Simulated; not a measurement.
# ThTe (WC type): from the first guess to the electronic structure, part 4 of 4

Task: find the zero-pressure cell of ThTe (WC type) and describe its electrons. The start comes from a prototype table, not from a measured structure.

DFT LDA, scalar-relativistic, plane waves, PAW.

## 13. Bands and density of states at the final cell

The input, input.yaml:

```yaml
crystal:
  lattice:
    - [3.9414676478, -1.0e-10, 0.0]
    - [-1.9707338238, 3.4134111113, 0.0]
    - [0.0, 0.0, 4.4204375899]
  atoms:
    - { symbol: Th, position: [0.0, 0.0, 0.0] }
    - { symbol: Te, position: [0.6666666667, 0.3333333333, 0.5] }
basis:
  ecutwfc: 420
  ecutrho_ratio: 4
kpoints:
  mp_grid: { grid: [10, 10, 8] }
  band_path:
    path:
      - [[0.0, 0.0, 0.0], [0.5, 0.0, 0.0], [0.33333333, 0.33333333, 0.0], [0.0, 0.0, 0.0], [0.0, 0.0, 0.5], [0.5, 0.0, 0.5], [0.33333333, 0.33333333, 0.5], [0.0, 0.0, 0.5]]
      - [[0.5, 0.0, 0.5], [0.5, 0.0, 0.0]]
      - [[0.33333333, 0.33333333, 0.5], [0.33333333, 0.33333333, 0.0]]
    npoints: 14
hamiltonian:
  xc: lda
scf:
  occupations: { method: gaussian, width: 0.05 }
  n_extra_bands: 12
output:
  forces: true
  stress: true
  eigenvalues: true
  populations: true
  hubbard: { sites: [{ species: Th, l: f }] }
  dos: { projected: true, de: 0.02, nscf_kmesh: { grid: [15, 15, 12] } }
  bader: false
  write_density: true
  write_potential: true
  elf: true
  volumetric_format: npy
```

Run with:

```console
$ dft run input.yaml --threads 4 --pin off --max-ram 4096MiB --backend cpu --events-out ev --progress --plain --runs-dir out
```

Standard output:

```text
Warning: RAYON_NUM_THREADS=4 ignored (pool sized by the plan → 4); use --threads N
Th: projections on atomic orbitals take those of the free atom [Xe 4f14 5d10] 5f0 6s2 6p6 6d2 7s2, of charge +0.00 (hamiltonian.pseudopotentials.projection_atoms); the dataset's partial waves leave at most 9.8e-5 of an orbital's norm unspanned inside its sphere
scf.n_extra_bands = 12 over 14 filled bands (N_el = 28.0): the run solves 26 bands
Engine: dft, aarch64-unknown-linux-gnu
Pseudopotentials: kind: paw
Pseudopotential: Th, paw, valence charge 12, recommended cutoff 420 eV (normal), Th.paw
Pseudopotential: Te, paw, valence charge 16, recommended cutoff 420 eV (normal), Te.paw
Functional definition: SPW92
  exchange = slater_x
  correlation = pw_c
Crystal: 2 atoms, lattice volume = 59.472 Å³
Basis set: ecut = 420 eV, 1167 PW (Γ)
Bands: 26, of which v1, the nominal top of the filled ones, is band 14 counted from 1 (13 counted from 0)
Symmetry: 12 space group operations
Space group: P-6m2 (ITA 187), of the structure as read, at distance tolerance 3.9e-5 Å
k-points: 70 of 800 (time reversal used)
Non-local potential: Th, projectors of the file, l = 0: 3, l = 1: 2, l = 2: 2, l = 3: 3
Non-local potential: Te, projectors of the file, l = 0: 2, l = 1: 2, l = 2: 2, l = 3: 2
PAW form: soft (Blöchl's): semilocal exchange-correlation on the pseudo side does not see the compensation charge
PAW frozen core: Th, regenerated for the run's functional, and the local potential with it (the file was generated under x = pbe(κ = 0.804, μ = 0.2195149727645171), c = pbe(β = 0.06672455060314922))
PAW frozen core: Te, regenerated for the run's functional, and the local potential with it (the file was generated under x = pbe(κ = 0.804, μ = 0.2195149727645171), c = pbe(β = 0.06672455060314922))
PAW one-centre angular grid: Th, 590 points (default); XC on 64 Gauss nodes
PAW one-centre angular grid: Te, 590 points (default); XC on 64 Gauss nodes
Initial density: superposition of atomic densities (neutral atoms: chi_scale 0, normalization atom), corrected by the library's trained network
Initial wavefunctions: pseudopotential atomic-orbital guess
Functional: x = slater, c = lda
SCF iter   1: F=—  HF=-19701.724807 eV  |F-HF|=—  |Δ(HF+E_count)|=         —  Δρ=7.32e-3  dr2=1.98e-2  ethr=1.77e-3  ⟨swp⟩=6.0  Hψ=8837  notcnv=0  defer=11
preconditioner: auto → Kerker (q_TF=auto, 2.406 Å⁻¹)  [metal: Δε(μ)=0.015 eV  Ē_g=12.418 eV  σ=0.050 eV  W_gap=0.17  n_scr=20 (ndim 8)  ℏωp=19.3 eV  f_vac=0.000  D(μ)=1.32/eV (n_scr^D=8)]
SCF iter   2: F=—  HF=-19701.720808 eV  |F-HF|=—  |Δ(HF+E_count)|=   4.00e-3  Δρ=4.15e-3  dr2=6.47e-3  ethr=7.09e-5  ⟨swp⟩=1.4  Hψ=2454  notcnv=0  defer=61
SCF iter   3: F=—  HF=-19701.719357 eV  |F-HF|=—  |Δ(HF+E_count)|=   1.45e-3  Δρ=5.02e-4  dr2=1.42e-4  ethr=2.31e-5  ⟨swp⟩=2.2  Hψ=2244  notcnv=0  defer=61
SCF iter   4: F=—  HF=-19701.719294 eV  |F-HF|=—  |Δ(HF+E_count)|=   6.28e-5  Δρ=1.56e-4  dr2=2.58e-5  ethr=5.08e-7  ⟨swp⟩=2.0  Hψ=2406  notcnv=0  defer=61
SCF iter   5: F=—  HF=-19701.719285 eV  |F-HF|=—  |Δ(HF+E_count)|=   9.29e-6  Δρ=4.48e-5  dr2=2.79e-6  ethr=9.22e-8  ⟨swp⟩=2.0  Hψ=1742  notcnv=0  defer=61
SCF iter   6: F=—  HF=-19701.719284 eV  |F-HF|=—  |Δ(HF+E_count)|=   8.55e-7  Δρ=1.37e-5  dr2=2.21e-7  ethr=9.98e-9  ⟨swp⟩=2.1  Hψ=1886  notcnv=0  defer=61
SCF iter   7: F=-19701.719284 eV  HF=-19701.719284 eV  |F-HF|=1.58e-9  |Δ(HF+E_count)|=   5.37e-8  Δρ=2.66e-6  dr2=7.09e-9  ethr=3.57e-10  ⟨swp⟩=14.5  Hψ=11912  notcnv=0
SCF 1 converged in 7 iterations: F = -19701.719284 eV  dr2 = 7.09e-9
NSCF: frozen V_eff on 129 k-points
NSCF: frozen V_eff on 189 k-points
SCF converged after 7 iterations
Free energy (F): -19701.719284 eV
Harris-Foulkes:  -19701.719284 eV  (|F-HF|=1.58e-9)
Internal energy: -19701.717601 eV  (E = F + TS)
E sigma→0 (E₀):  -19701.718443 eV
Entropy (-TS):   -0.001683 eV (-0.841 meV/atom)
Fermi energy:    14.304724 eV
--- Per-component energies (eV) ---
  E_band       = -212.466019
  E_kinetic    = 409.447518
  E_local      = -1493.712490  (includes V_loc(G=0)·N_el)
  E_nonlocal   = -143.518681
  E_hartree    = 866.842883
  E_xc         = -511.898335
  E_vxc        = -286.117827  (∫ρ·V_xc dr)
  E_paw        = -16200.549083  (= ΣΔE_a)
  E_vpaw       = -432.249915  (= ΣTr[D̂ρ^β])
  E_aug_tail   = -0.000195  (compensation charges beyond the density's cutoff)
  E_ewald      = -2629.248757
  E_core_change = 0.919540  (= ΣΔE_core)
  E_smearing   = -0.001683  (= −TS)
  E_closure    = 0.000000  (closes the sum)
  Σ components = -19701.719284   (vs F -19701.719284, Δ=0.00e0)
--- Forces (eV/Å), atoms counted from 1 ---
  atom   1  Th     0.00000000     0.00000000    -0.00000000
  atom   2  Te     0.00000000    -0.00000000    -0.00000000
  max |Σ_I F_I| component: 1.85e-17 eV/Å
--- Stress (GPa, compression-positive) ---
        0.026406      -0.000000       0.000000
       -0.000000       0.026406       0.000000
        0.000000       0.000000       0.070939
  P = ⅓ Tr σ = 0.0413 GPa (0.413 kbar)
--- Band table (eV; the first three rows and the last of 70) ---
  k-point 0: bands = ["-26.0341", "-23.0852", "-23.0852", "-23.0749", "-23.0569", "-23.0569", "-4.0371", "-3.4368", "-3.4368", "1.2249", "11.5497", "11.8112", "11.9705", "11.9705", "14.4831", "15.4355", "15.4355", "15.4760", "15.4760", "16.4802", "16.5544", "16.9861", "16.9861", "17.0336", "17.7822", "17.7822"]
  k-point 1: bands = ["-26.0331", "-23.0853", "-23.0853", "-23.0748", "-23.0569", "-23.0569", "-4.1277", "-3.4327", "-3.4327", "1.4352", "10.5546", "11.9848", "11.9848", "12.5951", "14.5394", "15.2535", "15.2535", "15.5608", "15.5608", "16.4025", "16.5549", "16.6809", "16.6809", "17.4982", "18.0313", "18.0313"]
  k-point 2: bands = ["-26.0305", "-23.0855", "-23.0855", "-23.0747", "-23.0569", "-23.0569", "-4.3285", "-3.4226", "-3.4226", "1.9587", "9.3799", "12.0141", "12.0141", "13.4096", "14.6571", "14.9918", "14.9918", "15.6032", "15.6032", "16.2414", "16.3345", "16.3345", "16.5560", "18.1296", "18.1296", "18.3988"]
  k-point 69: bands = ["-25.9816", "-23.0874", "-23.0809", "-23.0715", "-23.0546", "-23.0530", "-4.1079", "-4.1049", "-3.9064", "2.2915", "8.9495", "10.4056", "11.2479", "14.3674", "15.1506", "15.5225", "15.5749", "15.7848", "15.9364", "16.0366", "16.2634", "17.1426", "17.8620", "19.1770", "19.9236", "20.1869"]
--- Löwdin populations: 2 sites ---
  site symbol       q [e]
     0     Th     12.1564
     1     Te     15.7597
  spilling = 0.002994 (of n_electrons = 28.000000)
--- Occupation matrices: 1 shell (Löwdin-built; ε = 2.00e-2, provisional) ---
  Th0 f_5F: site group D3h (-6m2)
  Th0 f_5F -      Tr n = 0.2459  λ = 0.024 0.031 0.032 0.032 0.038 0.044 0.044  [7× z3 0.14 E''(0.29)]
  Tr n, λ and their labels are of the run-group-symmetrised matrices; stabiliser: 24 of 24 elements of G0×{1,Θ} (closed), max defect 2.8e-16 at τ = 4.2e-3
```

Wall time 19 s (4 threads of Arm Neoverse N1, shared host); peak memory 0.53 GiB.

In short: volume 29.736 Å³/atom, pressure 0.04 GPa, metallic.

Band energies at the corners of the path (eV from the Fermi level), the three nearest on each side:

```csv
point,filled,empty
Γ,-2.49 -2.33 -2.33,0.18 1.13 1.13
M,-4.32 -2.29 -1.85,0.71 1.00 1.19
K,-4.35 -4.08 -0.19,0.19 0.24 0.66
A,-6.26 -2.27 -2.27,0.32 0.44 0.44
L,-4.60 -4.53 -3.47,0.03 0.57 1.19
H,-5.42 -3.84 -3.04,0.26 0.68 1.22
```

Bands that cross the Fermi level on the path (counted from 0), with the number of crossings: 13: 9, 14: 4.

States per cell in windows of 1 eV (zero at the Fermi level), total and by projection:

```csv
from,to,total,Th 5f,Th 6d,Te 5p
-7,-6,0.00,0.00,0.00,0.00
-6,-5,0.96,0.01,0.22,0.56
-5,-4,1.79,0.05,0.46,1.07
-4,-3,1.93,0.08,0.44,1.30
-3,-2,1.33,0.11,0.28,0.91
-2,-1,0.50,0.03,0.39,0.03
-1,0,1.42,0.16,0.98,0.09
0,1,3.12,1.79,1.01,0.09
1,2,9.00,7.96,0.77,0.07
2,3,4.33,2.74,1.18,0.13
```


Density in a lattice plane of the grid's cell (edges 3.94 and 4.42 Å, at 0.000 of the third edge), which holds Th.

Ten even steps from ' ' (0.09 e/Å³) to '@' (1.53 e/Å³):
```
====##@@@@**--..              ..--**@@@@##==
##%%@@@@%%++::..              ..::++%%@@@@%%
@@@@@@%%++--..                  ..--++%%@@@@
####**==--....                  ....--==**##
----::::..                          ..::::--
......                                  ....
                  ..........                
                ..............              
              ..................            
              ........::........            
              ..................            
                ..............              
                  ..........                
......                                  ....
----::::..                          ..::::--
####**==--....                  ....--==**##
@@@@@@%%++--..                  ..--++%%@@@@
##%%@@@@%%++::..              ..::++%%@@@@%%
====##@@@@**--..              ..--**@@@@##==
----++@@@@##==::              ::==##@@@@++--
```
Columns run along the first of these edges and rows up along the second, over one cell in 22 and 20 even steps from the bottom left corner. Atoms in the plane (fractional): Th at (1.00, 0.00).

ELF in the same plane.

Ten even steps from '0' (0.00) to '9' (0.82):
```
0037997422232224799730
3479986322232223689974
9999864222333222468999
9998642223343322246899
7764322234555432223467
3322122456777654221223
1111234677777776432111
1112346777777777643211
2223456777777777654322
2223467777767777764322
2223456777777777654322
1112346777777777643211
1111234677777776432111
3322122456777654221223
7764322234555432223467
9998642223343322246899
9999864222333222468999
3479986322232223689974
0037997422232224799730
0016998532232235899610
```
Columns run along the first of these edges and rows up along the second, over one cell in 22 and 20 even steps from the bottom left corner. Atoms in the plane (fractional): Th at (1.00, 0.00).

Both are smooth fields of the valence electrons: close to the nuclei they are not physical.

Maxima of ELF outside the ion cores: 0.70 between the atoms, 2.2 Å from Th; 0.68 beside Te, off the lines to its neighbours, 1.3 Å from Te.

ELF in the plane through atom 1 (Th) and two of its nearest Te neighbours, 7.2 Å on a side, that atom in the middle and its first bond to the right.

Ten even steps from '0' (0.03) to '9' (0.83):
```
9537973366520035763235664
5002984376301115664346787
8326983376410025763235676
9999841268655556653223444
4454211246777776532222332
1000111222233332222234554
1001122111345431113567777
1001111125999985224665555
0000110038952598425652002
0000000049700079526641010
2000111148952599426752002
6311233336999985225776555
7532467643344431113577776
7633468863100011122223333
7533456764210112211134554
6422234432100111111489999
4222223321000011002796238
2223455542100000003882006
1245677776310001113797359
```
Atoms in the plane (Å from the middle): Te (0.1, 3.2), Te (3.2, 0.0), Th (-3.1, 3.2), Th (0.0, 0.0), Th (3.1, -3.2).

## 14. Results

The summary covers parts 1 to 4. Changes of volume or cell count from the first structure of part 1.

| quantity | value |
| --- | --- |
| space group | P-6m2 (No. 187) |
| conventional cell | a = 3.941 Å, b = 3.941 Å, c = 4.420 Å, α = 90.00°, β = 90.00°, γ = 120.00° |
| volume | 29.736 Å³/atom |
| pressure | 0.04 GPa |
| gap | none (metal) |
| states at the Fermi level | about 1.8 (mean within 0.5 eV; 1.3 at the level itself) per eV per cell |
| highest ELF outside the cores | 0.70, about 2.2 Å from Th |

What this shows: From the first run shown, the volume went from 38.40 to 29.74 Å³/atom (-22.6 %) in 10 runs, where the pressure is zero within 0.04 GPa. There is no gap at this level of theory; the largest share of the states at the Fermi level is Th 6d (56 % of the projected weight, then Th 5f with 31 %). Spin–orbit coupling is left out, though the cell holds Th; in elements this heavy it can shift levels and gaps by tenths of an eV.
